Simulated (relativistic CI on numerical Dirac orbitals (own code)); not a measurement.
# Rg XL (Rg³⁹⁺): levels and lines, part 2 of 2

What are the lowest levels and the strongest lines of Rg³⁹⁺? One CI run answers it; runs with one setting changed show what the result hangs on.

Calculated with an in-house relativistic CI code, version 4; Dirac-Coulomb-Breit CI, KLI orbitals optimised for each configuration. The steps go on from the part before.

**3. Slater integrals scaled by 0.9**

The run's settings:

```ini
atom Rg  Z=111  charge=39  electrons=72
nucleus A=282  rms_radius_fm=6.0522
hamiltonian dirac-coulomb  breit=on  qed=on  c_scale=1
orbitals kli  potential=per-configuration
slater_scale 0.9
correlation none
mixing on
configurations
  [Xe] 4f14 5d4
  [Xe] 4f14 5d3 5f
  [Kr] 4d10 4f14 5s2 5p5 5d5
  [Xe] 4f14 5d3 5g
  [Xe] 4f14 5d3 6s
  [Kr] 4d10 4f14 5s 5p6 5d5
  [Xe] 4f14 5d2 5f 6s
  [Xe] 4f14 5d3 6p
  [Kr] 4d10 4f14 5s 5p6 5d4 5f
  [Xe] 4f14 5d2 6s 6p
  [Xe] 4f14 5d3 6d
  [Xe] 4f14 5d2 6s2
  [Xe] 4f14 5d 5f 6s2
  [Xe] 4f14 5d 5g 6s2
  [Xe] 4f14 5d 6s2 6p
  [Kr] 4d10 4f14 5p6 5d6
  [Kr] 4d10 4f14 5p5 5d7
end
```

Main fields:

```text
status: converged
levels [i, E_cm, J2, conf, term, w_term, w_jj]:
  - [0, 0, 0, "5s2 5p6 5d4", "3P", 0.6138, 0.9957]
  - [1, 280466.63, 2, "5s2 5p6 5d4", "5D", 0.5353, 0.9964]
  - [2, 312781.5, 8, "5s2 5p6 5d4", "3F", 0.2724, 0.9958]
  - [3, 320357.44, 4, "5s2 5p6 5d4", "5D", 0.2453, 0.9845]
  - [4, 327547.23, 6, "5s2 5p6 5d4", "3F", 0.3162, 0.9885]
  - [5, 581786.2, 4, "5s2 5p6 5d4", "5D", 0.6018, 0.988]
  - [6, 582794.45, 0, "5s2 5p6 5d4", "5D", 0.6774, 0.9937]
  - [7, 592704.8, 8, "5s2 5p6 5d4", "3H", 0.4054, 0.995]
  - [8, 595581.02, 6, "5s2 5p6 5d4", "5D", 0.4756, 0.9839]
  - [9, 606883.7, 10, "5s2 5p6 5d4", "3H", 0.6553, 0.9993]
  - [10, 616392.99, 12, "5s2 5p6 5d4", "1I", 0.5628, 0.9982]
  - [11, 617485.8, 2, "5s2 5p6 5d4", "3D", 0.4609, 0.9892]
  - [12, 623990.67, 6, "5s2 5p6 5d4", "3F", 0.45, 0.9936]
  - [13, 628932.87, 8, "5s2 5p6 5d4", "3G", 0.5065, 0.9946]
  - [14, 631402.16, 4, "5s2 5p6 5d4", "3F", 0.3429, 0.9919]
  - [15, 662178.05, 4, "5s2 5p6 5d4", "3F", 0.5462, 0.9924]
  - "... 184 more rows left out ..."
n_levels_all: 2221
total_energy [Ha]: -45300.924663
configurations [conf, odd, states, E_av_cm, breit_Ha, qed_Ha, corr_Ha]:
  - ["5s2 5p6 5d4", 0, 210, 750843, 76.5, 55.07, "-"]
  - ["5s2 5p6 5d3 5f", 1, 1680, 2.59835e+06, 76.47, 55.07, "-"]
  - ["5s2 5p5 5d5", 1, 1512, 2.94166e+06, 76.44, 55.05, "-"]
  - ["5s2 5p6 5d3 5g", 0, 2160, 4.29924e+06, 76.45, 55.07, "-"]
  - ["5s2 5p6 5d3 6s", 0, 240, 3.06748e+06, 76.5, 55.1, "-"]
  - ["5s 5p6 5d5", 0, 504, 5.15367e+06, 76.44, 54.99, "-"]
  - ["5s2 5p6 5d2 5f 6s", 1, 1260, 4.92511e+06, 76.47, 55.1, "-"]
  - ["5s2 5p6 5d3 6p", 1, 720, 4.05313e+06, 76.5, 55.08, "-"]
  - ["5s 5p6 5d4 5f", 1, 5880, 6.99042e+06, 76.41, 54.99, "-"]
  - ["5s2 5p6 5d2 6s 6p", 1, 540, 6.38248e+06, 76.51, 55.11, "-"]
  - ["5s2 5p6 5d3 6d", 0, 1200, 5.0813e+06, 76.48, 55.07, "-"]
  - ["5s2 5p6 5d2 6s2", 0, 45, 5.41833e+06, 76.51, 55.14, "-"]
  - ["5s2 5p6 5d 5f 6s2", 1, 140, 7.28606e+06, 76.48, 55.14, "-"]
  - ["5s2 5p6 5d 5g 6s2", 0, 180, 8.97573e+06, 76.46, 55.14, "-"]
  - "... 3 more rows left out ..."
ionisation_energy [eV]: 1429.26
```

It took 3.5 s on 1 thread of Arm Neoverse N1, shared host.

Shifts of the excitation energies against the main run, counted from its lowest level (cm⁻¹):

```csv
level,main run,shift
5d4 [5d3/2^3 5d5/2] J=1,277893,+2573.7
5d4 [5d3/2^3 5d5/2] J=4,313803,-1021.6
5d4 [5d3/2^3 5d5/2] J=2,321721,-1363.8
5d4 [5d3/2^3 5d5/2] J=3,329867,-2319.5
5d4 [5d3/2^2 5d5/2^2] J=2,579295,+2490.8
5d4 [5d3/2^2 5d5/2^2] J=0,580032,+2762.5
5d4 [5d3/2^2 5d5/2^2] J=4,591011,+1694.1
5d4 [5d3/2^2 5d5/2^2] J=3,594098,+1483.0
5d4 [5d3/2^2 5d5/2^2] J=5,606892,-7.9
5d4 [5d3/2^2 5d5/2^2] J=6,617456,-1063.2
5d4 [5d3/2^2 5d5/2^2] J=1,618221,-734.7
5d4 [5d3/2^2 5d5/2^2] J=3 (ii),625879,-1888.8
```

**4. Without the Breit term**

Changes to the settings of step 3:

```diff
@@ -2,5 +2,5 @@
 nucleus A=282  rms_radius_fm=6.0522
-hamiltonian dirac-coulomb  breit=on  qed=on  c_scale=1
+hamiltonian dirac-coulomb  breit=off  qed=on  c_scale=1
 orbitals kli  potential=per-configuration
-slater_scale 0.9
+slater_scale 1
 correlation none
```

Main fields:

```text
status: converged
levels [i, E_cm, J2, conf, term, w_term, w_jj]:
  - [0, 0, 0, "5s2 5p6 5d4", "3P", 0.6124, 0.9949]
  - [1, 282427.54, 2, "5s2 5p6 5d4", "5D", 0.5403, 0.9958]
  - [2, 318937.18, 8, "5s2 5p6 5d4", "3F", 0.2735, 0.9951]
  - [3, 326588.74, 4, "5s2 5p6 5d4", "5D", 0.2552, 0.9812]
  - [4, 334774.39, 6, "5s2 5p6 5d4", "3F", 0.3143, 0.9861]
  - [5, 588363.74, 4, "5s2 5p6 5d4", "5D", 0.5946, 0.9854]
  - [6, 589014.84, 0, "5s2 5p6 5d4", "5D", 0.6762, 0.9926]
  - [7, 600573.11, 8, "5s2 5p6 5d4", "3H", 0.4047, 0.994]
  - [8, 603446.41, 6, "5s2 5p6 5d4", "5D", 0.4782, 0.9808]
  - [9, 616737.02, 10, "5s2 5p6 5d4", "3H", 0.6567, 0.9992]
  - [10, 627484.8, 2, "5s2 5p6 5d4", "3D", 0.4564, 0.9872]
  - [11, 627685.69, 12, "5s2 5p6 5d4", "1I", 0.5595, 0.9978]
  - "... 188 more rows left out ..."
n_levels_all: 2221
total_energy [Ha]: -45377.48486
configurations [conf, odd, states, E_av_cm, breit_Ha, qed_Ha, corr_Ha]:
  - ["5s2 5p6 5d4", 0, 210, 764691, 76.5, 55.07, "-"]
  - ["5s2 5p6 5d3 5f", 1, 1680, 2.61905e+06, 76.47, 55.07, "-"]
  - ["5s2 5p5 5d5", 1, 1512, 2.9683e+06, 76.44, 55.05, "-"]
  - ["5s2 5p6 5d3 5g", 0, 2160, 4.32275e+06, 76.45, 55.07, "-"]
  - ["5s2 5p6 5d3 6s", 0, 240, 3.08016e+06, 76.5, 55.1, "-"]
  - ["5s 5p6 5d5", 0, 504, 5.18075e+06, 76.44, 54.99, "-"]
  - ["5s2 5p6 5d2 5f 6s", 1, 1260, 4.94465e+06, 76.47, 55.1, "-"]
  - ["5s2 5p6 5d3 6p", 1, 720, 4.06573e+06, 76.5, 55.08, "-"]
  - ["5s 5p6 5d4 5f", 1, 5880, 7.02438e+06, 76.41, 54.99, "-"]
  - ["5s2 5p6 5d2 6s 6p", 1, 540, 6.39387e+06, 76.51, 55.11, "-"]
  - ["5s2 5p6 5d3 6d", 0, 1200, 5.09962e+06, 76.48, 55.07, "-"]
  - ["5s2 5p6 5d2 6s2", 0, 45, 5.42978e+06, 76.51, 55.14, "-"]
  - ["5s2 5p6 5d 5f 6s2", 1, 140, 7.30438e+06, 76.48, 55.14, "-"]
  - ["5s2 5p6 5d 5g 6s2", 0, 180, 8.9969e+06, 76.46, 55.14, "-"]
  - "... 3 more rows left out ..."
ionisation_energy [eV]: 1430.76
```

Run time: 2.7 s. Hardware: 1 thread of Arm Neoverse N1, shared host.

How the levels moved (cm⁻¹, from the main run's lowest level):

```csv
level,main run,shift
5d4 [5d3/2^3 5d5/2] J=1,277893,+4534.6
5d4 [5d3/2^3 5d5/2] J=4,313803,+5134.1
5d4 [5d3/2^3 5d5/2] J=2,321721,+4867.5
5d4 [5d3/2^3 5d5/2] J=3,329867,+4907.6
5d4 [5d3/2^2 5d5/2^2] J=2,579295,+9068.3
5d4 [5d3/2^2 5d5/2^2] J=0,580032,+8982.9
5d4 [5d3/2^2 5d5/2^2] J=4,591011,+9562.4
5d4 [5d3/2^2 5d5/2^2] J=3,594098,+9348.3
5d4 [5d3/2^2 5d5/2^2] J=5,606892,+9845.5
5d4 [5d3/2^2 5d5/2^2] J=6,617456,+10229.5
5d4 [5d3/2^2 5d5/2^2] J=1,618221,+9264.2
5d4 [5d3/2^2 5d5/2^2] J=3 (ii),625879,+9487.7
```

**5. One common potential**

Changes to the settings of step 4:

```diff
@@ -2,4 +2,4 @@
 nucleus A=282  rms_radius_fm=6.0522
-hamiltonian dirac-coulomb  breit=off  qed=on  c_scale=1
-orbitals kli  potential=per-configuration
+hamiltonian dirac-coulomb  breit=on  qed=on  c_scale=1
+orbitals kli  potential=mean
 slater_scale 1
```

Main fields:

```text
status: converged
levels [i, E_cm, J2, conf, term, w_term, w_jj]:
  - [0, 0, 0, "5s2 5p6 5d4", "3P", 0.6121, 0.9947]
  - [1, 277853.45, 2, "5s2 5p6 5d4", "5D", 0.5413, 0.9956]
  - [2, 313759.53, 8, "5s2 5p6 5d4", "3F", 0.2738, 0.9949]
  - [3, 321678.73, 4, "5s2 5p6 5d4", "5D", 0.2569, 0.9806]
  - [4, 329823.4, 6, "5s2 5p6 5d4", "3F", 0.314, 0.9856]
  - [5, 579215.88, 4, "5s2 5p6 5d4", "5D", 0.5934, 0.985]
  - [6, 579953.72, 0, "5s2 5p6 5d4", "5D", 0.676, 0.9924]
  - [7, 590928.39, 8, "5s2 5p6 5d4", "3H", 0.4046, 0.9938]
  - [8, 594016.74, 6, "5s2 5p6 5d4", "5D", 0.4788, 0.9802]
  - [9, 606806.87, 10, "5s2 5p6 5d4", "3H", 0.6568, 0.9991]
  - [10, 617369.12, 12, "5s2 5p6 5d4", "1I", 0.5587, 0.9977]
  - [11, 618139.22, 2, "5s2 5p6 5d4", "3D", 0.4556, 0.9869]
  - "... 188 more rows left out ..."
n_levels_all: 2221
total_energy [Ha]: -45300.931107
configurations [conf, odd, states, E_av_cm, breit_Ha, qed_Ha, corr_Ha]:
  - ["5s2 5p6 5d4", 0, 210, 753344, 76.5, 55.07, "-"]
  - ["5s2 5p6 5d3 5f", 1, 1680, 2.59937e+06, 76.46, 55.07, "-"]
  - ["5s2 5p5 5d5", 1, 1512, 2.94245e+06, 76.44, 55.05, "-"]
  - ["5s2 5p6 5d3 5g", 0, 2160, 4.29806e+06, 76.44, 55.07, "-"]
  - ["5s2 5p6 5d3 6s", 0, 240, 3.06705e+06, 76.49, 55.1, "-"]
  - ["5s 5p6 5d5", 0, 504, 5.15353e+06, 76.43, 54.99, "-"]
  - ["5s2 5p6 5d2 5f 6s", 1, 1260, 4.92344e+06, 76.45, 55.1, "-"]
  - ["5s2 5p6 5d3 6p", 1, 720, 4.05274e+06, 76.49, 55.08, "-"]
  - ["5s 5p6 5d4 5f", 1, 5880, 6.98899e+06, 76.39, 54.99, "-"]
  - ["5s2 5p6 5d2 6s 6p", 1, 540, 6.38165e+06, 76.48, 55.11, "-"]
  - ["5s2 5p6 5d3 6d", 0, 1200, 5.0813e+06, 76.46, 55.07, "-"]
  - ["5s2 5p6 5d2 6s2", 0, 45, 5.41715e+06, 76.48, 55.13, "-"]
  - ["5s2 5p6 5d 5f 6s2", 1, 140, 7.2839e+06, 76.44, 55.13, "-"]
  - ["5s2 5p6 5d 5g 6s2", 0, 180, 8.97346e+06, 76.42, 55.13, "-"]
  - "... 3 more rows left out ..."
```

Wall time 2.2 s (1 thread of Arm Neoverse N1, shared host).

How the levels moved (cm⁻¹, from the main run's lowest level):

```csv
level,main run,shift
5d4 [5d3/2^3 5d5/2] J=1,277893,-39.5
5d4 [5d3/2^3 5d5/2] J=4,313803,-43.6
5d4 [5d3/2^3 5d5/2] J=2,321721,-42.6
5d4 [5d3/2^3 5d5/2] J=3,329867,-43.4
5d4 [5d3/2^2 5d5/2^2] J=2,579295,-79.5
5d4 [5d3/2^2 5d5/2^2] J=0,580032,-78.2
5d4 [5d3/2^2 5d5/2^2] J=4,591011,-82.3
5d4 [5d3/2^2 5d5/2^2] J=3,594098,-81.3
5d4 [5d3/2^2 5d5/2^2] J=5,606892,-84.7
5d4 [5d3/2^2 5d5/2^2] J=6,617456,-87.0
5d4 [5d3/2^2 5d5/2^2] J=1,618221,-81.3
5d4 [5d3/2^2 5d5/2^2] J=3 (ii),625879,-82.7
```

**6. What each setting moved**

What follows sums up all 2 parts.

| run | time | mean size of shift, levels followed (cm⁻¹) | lowest level | ionisation energy (eV) |
| --- | --- | --- | --- | --- |
| main run | 3.6 s | 0 | 5d4 [5d3/2^4] J=0 | 1429.4 |
| Slater integrals scaled by 0.9 | 3.5 s | 1617 | 5d4 [5d3/2^4] J=0 | 1429.3 |
| without the Breit term | 2.7 s | 7936 | 5d4 [5d3/2^4] J=0 | 1430.8 |
| one common potential | 2.2 s | 68.8 | 5d4 [5d3/2^4] J=0 | - |

**7. What came out**

| quantity | value |
| --- | --- |
| lowest level | 5d4 [5d3/2^4] J=0 |
| first excitation | 5d4 [5d3/2^3 5d5/2] J=1, 277893 cm⁻¹ |
| lowest level of the other parity | 5p5 5d5 [5p3/2^3 5d5/2] J=4°, 198.13 eV |
| levels in the model | 2221 |
| fastest E1 line (by rate) to the lowest level among the lowest 200 of 2221 levels | 4.620 nm, from 5d3 5f [5d3/2^3 5f5/2] J=1° |
| ionisation energy | 1429.4 eV |

What this shows: 5d4 [5d3/2^4] J=0 comes out lowest; its LS label holds 61 % and its jj label 99 %; over the low levels the means are 47 and 99 %, so jj coupling describes them better. The largest mover is «without the Breit term» (7936 cm⁻¹ on average). The first configuration was taken from a lighter ion with as many electrons. Lifetimes count radiative decay inside the model alone.
